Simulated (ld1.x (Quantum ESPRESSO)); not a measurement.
# Pseudopotential generation for Tm: PAW, PBE

Task: generate the file, and judge it by its errors in other configurations, its logarithmic derivatives, its ghosts and its cutoff.

Method: ld1.x (Quantum ESPRESSO) 7.5, PBE, scalar-relativistic.

## 1. The design

Typed settings, in words:

* element: thulium (Tm, Z = 69)
* type: PAW
* frozen core: [Kr] 4d10
* valence charge: 23
* reference configuration: 4f13 5s2 5p6 5d0 6s2 6p0
* partial waves: 5s (bound): rcut 1.60, rcutus 1.90 bohr; 6s (bound): rcut 1.60, rcutus 1.90 bohr; 5p (bound): rcut 1.95, rcutus 2.50 bohr; 6p (bound, empty): rcut 1.95, rcutus 2.50 bohr; 5d (bound, empty): rcut 2.55, rcutus 3.05 bohr; 5d channel at 0.45 Ry: rcut 2.55, rcutus 3.05 bohr; 4f (bound): rcut 0.95, rcutus 1.25 bohr; 4f channel at 2.15 Ry: rcut 0.95, rcutus 1.25 bohr
* local potential: all-electron potential smoothed inside 2.05 bohr (lloc = -1)
* core correction: Bessel-smoothed model core, default radius (core density twice the valence density)
* augmentation charge: BG, radius 0.75 bohr

The outer shells as boxes (Hund's rule for the drawing; the calculation is spin-unpolarised):

```
[Kr] core
4d [↑↓][↑↓][↑↓][↑↓][↑↓]
4f [↑↓][↑↓][↑↓][↑↓][↑↓][↑↓][↑ ]
5s [↑↓]
5p [↑↓][↑↓][↑↓]
5d [  ][  ][  ][  ][  ]
6s [↑↓]
6p [  ][  ][  ]
```

An earlier all-electron run gives the scale for the radii.

All-electron outer shells of the reference configuration (PBE, scalar-relativistic, ld1.x):

```
shell  level (eV)  outermost node (bohr)  outermost maximum (bohr)
   4p     -326.31                   0.26                      0.49
   4d     -171.61                   0.24                      0.50
   5s      -53.37                   0.59                      1.10
   5p      -26.90                   0.63                      1.26
   6s       -3.87                   1.49                      3.33
   4f       -3.09                      –                      0.50
   6p       -1.12                   1.84                      4.67
   5d       -0.79                   0.72                      2.12
```

## 2. The generation run

Contents of Tm.in:

```
 &input
   title='Tm', zed=69., rel=1, dft='PBE', iswitch=3,
   config='[Xe] 4f13 5d0 6s2 6p0',
   nld=4, rlderiv=3.30, eminld=-6.0, emaxld=5.0, deld=0.02
 /
 &inputp
   pseudotype=3, lpaw=.true., tm=.true., lloc=-1, rcloc=2.05,
   nlcc=.true., new_core_ps=.true.,
   which_augfun='BG', rmatch_augfun=0.75,
   file_pseudopw='Tm.UPF', file_wfcaegen='ae.wfc', file_wfcncgen='nc.wfc', file_beta='beta', file_chi='chi', file_wfcusgen='us.wfc'
 /
8
5S  1  0   2.00   0.00  1.60  1.90  0.0
6S  2  0   2.00   0.00  1.60  1.90  0.0
5P  2  1   6.00   0.00  1.95  2.50  0.0
6P  3  1   0.00   0.00  1.95  2.50  0.0
5D  3  2   0.00   0.00  2.55  3.05  0.0
5D  3  2   0.00   0.45  2.55  3.05  0.0
4F  4  3  13.00   0.00  0.95  1.25  0.0
4F  4  3   0.00   2.15  0.95  1.25  0.0
 &test
   configts(1)='4f13 5s2 5p6 5d0 6s2 6p0'
 /
```

Launch:

```sh
ld1.x < Tm.in > Tm.out
```

What the program wrote to Tm.out (without the banner and most projector matrices):

```text
     Program LD1 v.7.5
     --------------------------- All-electron run ----------------------------

     Tm
     scalar relativistic calculation

     atomic number is 69.00
     dft =PBE   lsd =0 sic =0 latt =0  beta=0.20 tr2=1.0E-14
     Exchange-correlation= PBE
                           (   1   4   3   4   0   0   0)
     mesh =1269 r(mesh) = 101.07810 a.u. xmin = -7.00 dx = 0.01250
     1 Ry =  13.60569312 eV, c = 137.03599908

     n l     nl                  e(Ry)          e(Ha)          e(eV)
     1 0     1S 1( 2.00)     -4357.8710     -2178.9355    -59291.8555
     2 0     2S 1( 2.00)      -735.2324      -367.6162    -10003.3462
     2 1     2P 1( 6.00)      -649.0993      -324.5496     -8831.4458
     3 0     3S 1( 2.00)      -165.2394       -82.6197     -2248.1968
     3 1     3P 1( 6.00)      -139.1623       -69.5812     -1893.3997
     4 0     4S 1( 2.00)       -32.5497       -16.2749      -442.8614
     4 1     4P 1( 6.00)       -23.9831       -11.9915      -326.3060
     3 2     3D 1(10.00)      -106.9927       -53.4964     -1455.7104
     5 0     5S 1( 2.00)        -3.9229        -1.9615       -53.3744
     5 1     5P 1( 6.00)        -1.9771        -0.9886       -26.9003
     4 2     4D 1(10.00)       -12.6128        -6.3064      -171.6056
     4 3     4F 1(13.00)        -0.2272        -0.1136        -3.0906
     5 2     5D 1( 0.00)        -0.0579        -0.0290        -0.7884
     6 0     6S 1( 2.00)        -0.2847        -0.1424        -3.8741
     6 1     6P 1( 0.00)        -0.0823        -0.0411        -1.1196

     final scf error:  8.8E-15 reached in  29 iterations

     Etot =  -27134.947358 Ry,  -13567.473679 Ha, -369189.766667 eV

     Ekin =   29498.065845 Ry,   14749.032922 Ha,  401341.631609 eV
     Encl =  -66698.679213 Ry,  -33349.339606 Ha, -907481.761077 eV
     Eh   =   10635.946522 Ry,    5317.973261 Ha,  144709.424448 eV
     Exc  =    -570.280512 Ry,    -285.140256 Ha,   -7759.061647 eV

     normalization and overlap integrals

     s(1S/1S) =  1.000000  <r> =   0.0200  <r2> =    0.0005  r(max) =   0.0126
     s(2S/2S) =  1.000000  <r> =   0.0849  <r2> =    0.0085  r(max) =   0.0718
     s(2P/2P) =  1.000000  <r> =   0.0754  <r2> =    0.0069  r(max) =   0.0588
     s(3S/3S) =  1.000000  <r> =   0.2209  <r2> =    0.0558  r(max) =   0.2026
     s(3P/3P) =  1.000000  <r> =   0.2203  <r2> =    0.0562  r(max) =   0.2001
     s(4S/4S) =  1.000000  <r> =   0.4978  <r2> =    0.2798  r(max) =   0.4623
     s(4P/4P) =  1.000000  <r> =   0.5284  <r2> =    0.3178  r(max) =   0.4860
     s(3D/3D) =  1.000000  <r> =   0.1999  <r2> =    0.0469  r(max) =   0.1638
     s(5S/5S) =  1.000000  <r> =   1.2303  <r2> =    1.7071  r(max) =   1.0952
     s(5P/5P) =  1.000000  <r> =   1.4735  <r2> =    2.4818  r(max) =   1.2566
     s(4D/4D) =  1.000000  <r> =   0.5716  <r2> =    0.3795  r(max) =   0.4983
     s(4F/4F) =  1.000001  <r> =   0.8112  <r2> =    0.9293  r(max) =   0.4983
     s(5D/5D) =  1.000000  <r> =   3.7898  <r2> =   19.1453  r(max) =   2.1242
     s(6S/6S) =  1.000000  <r> =   3.9716  <r2> =   18.0393  r(max) =   3.3314
     s(6P/6P) =  1.000000  <r> =   5.8760  <r2> =   40.1292  r(max) =   4.6688

     ------------------------ End of All-electron run ------------------------

     --------------------- Generating PAW atomic setup --------------------

      Generating local potential from pseudized AE potential:
      Matching radius rcloc =   2.0500

      Local pseudo, rcloc= 2.046 Estimated cut-off energy=     5.99 Ry

      Computing core charge for nlcc:

       r > 0.64 : true rho core
      Core charge pseudized with two Bessel functions
      Integrated core pseudo-charge :  27.01
      Wfc-us  5S rcutus= 1.898  Estimated cut-off energy=    15.09 Ry
      Wfc-us  6S rcutus= 1.898  Estimated cut-off energy=    30.00 Ry
      Wfc-us  5P rcutus= 2.499  Estimated cut-off energy=    13.77 Ry
      Wfc-us  6P rcutus= 2.499  Estimated cut-off energy=    25.70 Ry
      Wfc-us  5D rcutus= 3.052  Estimated cut-off energy=    12.08 Ry
      Wfc-us  5D rcutus= 3.052  Estimated cut-off energy=    15.42 Ry
      Wfc-us  4F rcutus= 1.241  Estimated cut-off energy=   103.12 Ry
      Wfc-us  4F rcutus= 1.241  Estimated cut-off energy=   170.02 Ry

     Required augmentation: BG   radius:    0.750000
     Message from routine us2paw:
     WARNING: using Bloechl style augmentation functions is not a good idea, as analytical overlap are not implemented in pwscf: use BESSEL or GAUSS instead.
     Message from routine us2paw:
     WARNING: using Bloechl style augmentation functions is not a good idea, as analytical overlap are not implemented in pwscf: use BESSEL or GAUSS instead.
     Message from routine us2paw:
     WARNING: using Bloechl style augmentation functions is not a good idea, as analytical overlap are not implemented in pwscf: use BESSEL or GAUSS instead.
     Message from routine us2paw:
     WARNING: using Bloechl style augmentation functions is not a good idea, as analytical overlap are not implemented in pwscf: use BESSEL or GAUSS instead.
     [... 1 repeated line left out ...]
     WARNING: using Bloechl style augmentation functions is not a good idea, as analytical overlap are not implemented in pwscf: use BESSEL or GAUSS instead.
     [... 1 repeated line left out ...]
     WARNING: using Bloechl style augmentation functions is not a good idea, as analytical overlap are not implemented in pwscf: use BESSEL or GAUSS instead.
     [... 1 repeated line left out ...]
     WARNING: using Bloechl style augmentation functions is not a good idea, as analytical overlap are not implemented in pwscf: use BESSEL or GAUSS instead.
     [... 1 repeated line left out ...]
     WARNING: using Bloechl style augmentation functions is not a good idea, as analytical overlap are not implemented in pwscf: use BESSEL or GAUSS instead.
     [... 1 repeated line left out ...]
     WARNING: using Bloechl style augmentation functions is not a good idea, as analytical overlap are not implemented in pwscf: use BESSEL or GAUSS instead.
     [... 1 repeated line left out ...]
     WARNING: using Bloechl style augmentation functions is not a good idea, as analytical overlap are not implemented in pwscf: use BESSEL or GAUSS instead.
     [... 1 repeated line left out ...]
     WARNING: using Bloechl style augmentation functions is not a good idea, as analytical overlap are not implemented in pwscf: use BESSEL or GAUSS instead.
     [... 1 repeated line left out ...]
     WARNING: using Bloechl style augmentation functions is not a good idea, as analytical overlap are not implemented in pwscf: use BESSEL or GAUSS instead.
     [... 1 repeated line left out ...]
     WARNING: using Bloechl style augmentation functions is not a good idea, as analytical overlap are not implemented in pwscf: use BESSEL or GAUSS instead.
     [... 1 repeated line left out ...]
     WARNING: using Bloechl style augmentation functions is not a good idea, as analytical overlap are not implemented in pwscf: use BESSEL or GAUSS instead.
     [... 1 repeated line left out ...]
     WARNING: using Bloechl style augmentation functions is not a good idea, as analytical overlap are not implemented in pwscf: use BESSEL or GAUSS instead.
     [... 1 repeated line left out ...]
     WARNING: using Bloechl style augmentation functions is not a good idea, as analytical overlap are not implemented in pwscf: use BESSEL or GAUSS instead.
     [... 1 repeated line left out ...]
     WARNING: using Bloechl style augmentation functions is not a good idea, as analytical overlap are not implemented in pwscf: use BESSEL or GAUSS instead.
     [... 1 repeated line left out ...]
     WARNING: using Bloechl style augmentation functions is not a good idea, as analytical overlap are not implemented in pwscf: use BESSEL or GAUSS instead.
     [... 1 repeated line left out ...]
     WARNING: using Bloechl style augmentation functions is not a good idea, as analytical overlap are not implemented in pwscf: use BESSEL or GAUSS instead.
     [... 1 repeated line left out ...]
     WARNING: using Bloechl style augmentation functions is not a good idea, as analytical overlap are not implemented in pwscf: use BESSEL or GAUSS instead.
     [... 1 repeated line left out ...]
     WARNING: using Bloechl style augmentation functions is not a good idea, as analytical overlap are not implemented in pwscf: use BESSEL or GAUSS instead.
     [... 1 repeated line left out ...]
     WARNING: using Bloechl style augmentation functions is not a good idea, as analytical overlap are not implemented in pwscf: use BESSEL or GAUSS instead.
     [... 1 repeated line left out ...]
     WARNING: using Bloechl style augmentation functions is not a good idea, as analytical overlap are not implemented in pwscf: use BESSEL or GAUSS instead.
     [... 1 repeated line left out ...]
     WARNING: using Bloechl style augmentation functions is not a good idea, as analytical overlap are not implemented in pwscf: use BESSEL or GAUSS instead.
     [... 1 repeated line left out ...]
     WARNING: using Bloechl style augmentation functions is not a good idea, as analytical overlap are not implemented in pwscf: use BESSEL or GAUSS instead.
     [... 1 repeated line left out ...]
     WARNING: using Bloechl style augmentation functions is not a good idea, as analytical overlap are not implemented in pwscf: use BESSEL or GAUSS instead.
     [... 1 repeated line left out ...]
     WARNING: using Bloechl style augmentation functions is not a good idea, as analytical overlap are not implemented in pwscf: use BESSEL or GAUSS instead.
     [... 1 repeated line left out ...]
     WARNING: using Bloechl style augmentation functions is not a good idea, as analytical overlap are not implemented in pwscf: use BESSEL or GAUSS instead.
     [... 1 repeated line left out ...]
     WARNING: using Bloechl style augmentation functions is not a good idea, as analytical overlap are not implemented in pwscf: use BESSEL or GAUSS instead.
     Gaussians generated with zeta:    58.777778

     Estimated PAW energy = -946.593023 Ryd

     The PAW screened D coefficients
     4.53055     1.83803     0.00000     0.00000     0.00000     0.00000
     0.00000     0.00000
     1.83803     0.63135     0.00000     0.00000     0.00000     0.00000
     0.00000     0.00000
     0.00000     0.00000    -0.57828     0.39835     0.00000     0.00000
     0.00000     0.00000
     0.00000     0.00000     0.39835     0.12049     0.00000     0.00000
     0.00000     0.00000
     0.00000     0.00000     0.00000     0.00000    -0.04342    -0.01599
     0.00000     0.00000
     0.00000     0.00000     0.00000     0.00000    -0.01599     0.00972
     0.00000     0.00000
     0.00000     0.00000     0.00000     0.00000     0.00000     0.00000
    -4.46327    -3.75638
     0.00000     0.00000     0.00000     0.00000     0.00000     0.00000
    -3.75638    -6.45186

     The PAW descreened D coefficients (US)
   -38.62162   -16.66502     0.00000     0.00000     0.00000     0.00000
     0.00000     0.00000
   -16.66502    -6.96069     0.00000     0.00000     0.00000     0.00000
     0.00000     0.00000
     0.00000     0.00000    21.42203    -9.49609     0.00000     0.00000
     0.00000     0.00000
     0.00000     0.00000    -9.49609    -8.70275     0.00000     0.00000
     0.00000     0.00000
     0.00000     0.00000     0.00000     0.00000     8.27789     7.82797
     0.00000     0.00000
     0.00000     0.00000     0.00000     0.00000     7.82797     7.39686
     0.00000     0.00000
     0.00000     0.00000     0.00000     0.00000     0.00000     0.00000
    35.75324    13.76942
     0.00000     0.00000     0.00000     0.00000     0.00000     0.00000
    13.76942    -2.43119

     ------------------- End of pseudopotential generation -------------------

     [... the all-electron block is printed once more ...]


     Computing logarithmic derivative in   3.31071
     Computing logarithmic derivative in   3.31071
     Computing the partial wave expansion
     R is outside the sphere for l=    0 j= 0.00
     R is outside the sphere for l=    0 j= 0.00
     R is outside the sphere for l=    1 j= 0.00
     R is outside the sphere for l=    1 j= 0.00
     R is outside the sphere for l=    2 j= 0.00
     R is outside the sphere for l=    2 j= 0.00
     R is outside the sphere for l=    3 j= 0.00
     R is outside the sphere for l=    3 j= 0.00

     ---------------------- Testing the pseudopotential ----------------------

     Tm
     scalar relativistic calculation

     atomic number is 69.00   valence charge is 23.00
     dft = SLA  PW   PBX  PBC   lsd =0 sic =0 latt =0  beta=0.20 tr2=1.0E-14
     mesh =1269 r(mesh) = 101.07810 xmin = -7.00 dx = 0.01250

     n l     nl             e AE (Ry)        e PS (Ry)    De AE-PS (Ry)
     4 3     4F   1(13.00)       -0.22716       -0.22756        0.00040
     1 0     5S   1( 2.00)       -3.92295       -3.92317        0.00022
     2 1     5P   1( 6.00)       -1.97713       -1.97739        0.00025
     3 2     5D   1( 0.00)       -0.05795       -0.05807        0.00012
     2 0     6S   1( 2.00)       -0.28474       -0.28482        0.00007
     3 1     6P   1( 0.00)       -0.08229       -0.08234        0.00005

     eps = 8.4E-15  iter = 18

     Etot =  -27134.947358 Ry,  -13567.473679 Ha, -369189.766667 eV
     Etotps =  -946.593035 Ry,    -473.296518 Ha,  -12879.054347 eV

     Ekin =     801.429303 Ry,     400.714651 Ha,   10904.001155 eV
     Encl =   -1602.028001 Ry,    -801.014001 Ha,  -21796.701359 eV
     Ehrt =     424.285408 Ry,     212.142704 Ha,    5772.697054 eV
     Ecxc =    -570.279744 Ry,    -285.139872 Ha,   -7759.051197 eV
     (Ecc =    -113.434505 Ry,     -56.717252 Ha,   -1543.355062 eV)

     ---------------------- End of pseudopotential test ----------------------
```

Wall time 3.4 s (1 thread of Intel Xeon at 2.60GHz, shared host). (Generation and the later configuration tests together.)

Partial waves on a coarse radial grid (AE all-electron, PS pseudo):

| r (bohr) | 6s AE | 6s PS | 5d AE | 5d PS |
| --- | --- | --- | --- | --- |
| 0.152 | -0.0997 | -0.1652 | 0.1111 | 0.0007 |
| 0.305 | 0.0920 | -0.3072 | -0.1087 | 0.0053 |
| 0.458 | 0.1236 | -0.4057 | -0.1851 | 0.0172 |
| 0.610 | -0.0386 | -0.4500 | -0.0966 | 0.0387 |
| 0.762 | -0.1836 | -0.4406 | 0.0419 | 0.0709 |
| 0.915 | -0.2452 | -0.3852 | 0.1738 | 0.1136 |
| 1.068 | -0.2308 | -0.2974 | 0.2804 | 0.1647 |
| 1.220 | -0.1670 | -0.1931 | 0.3599 | 0.2209 |
| 1.372 | -0.0773 | -0.0841 | 0.4165 | 0.2789 |
| 1.525 | 0.0222 | 0.0220 | 0.4551 | 0.3350 |
| 1.678 | 0.1202 | 0.1207 | 0.4797 | 0.3854 |
| 1.830 | 0.2100 | 0.2100 | 0.4940 | 0.4269 |
| 1.982 | 0.2892 | 0.2892 | 0.5008 | 0.4582 |
| 2.135 | 0.3572 | 0.3572 | 0.5024 | 0.4789 |
| 2.288 | 0.4135 | 0.4135 | 0.5003 | 0.4896 |
| 2.440 | 0.4586 | 0.4586 | 0.4956 | 0.4921 |
| 2.592 | 0.4938 | 0.4938 | 0.4892 | 0.4887 |
| 2.745 | 0.5205 | 0.5205 | 0.4816 | 0.4818 |
| 2.898 | 0.5395 | 0.5395 | 0.4733 | 0.4734 |
| 3.050 | 0.5517 | 0.5517 | 0.4646 | 0.4646 |
| 3.202 | 0.5582 | 0.5582 | 0.4556 | 0.4556 |
| 3.355 | 0.5597 | 0.5597 | 0.4462 | 0.4462 |
| 3.508 | 0.5568 | 0.5568 | 0.4366 | 0.4366 |
| 3.660 | 0.5502 | 0.5502 | 0.4267 | 0.4267 |
| 3.812 | 0.5405 | 0.5405 | 0.4166 | 0.4166 |
| 3.965 | 0.5281 | 0.5281 | 0.4062 | 0.4062 |

(Part 1 of 2 ends here.)
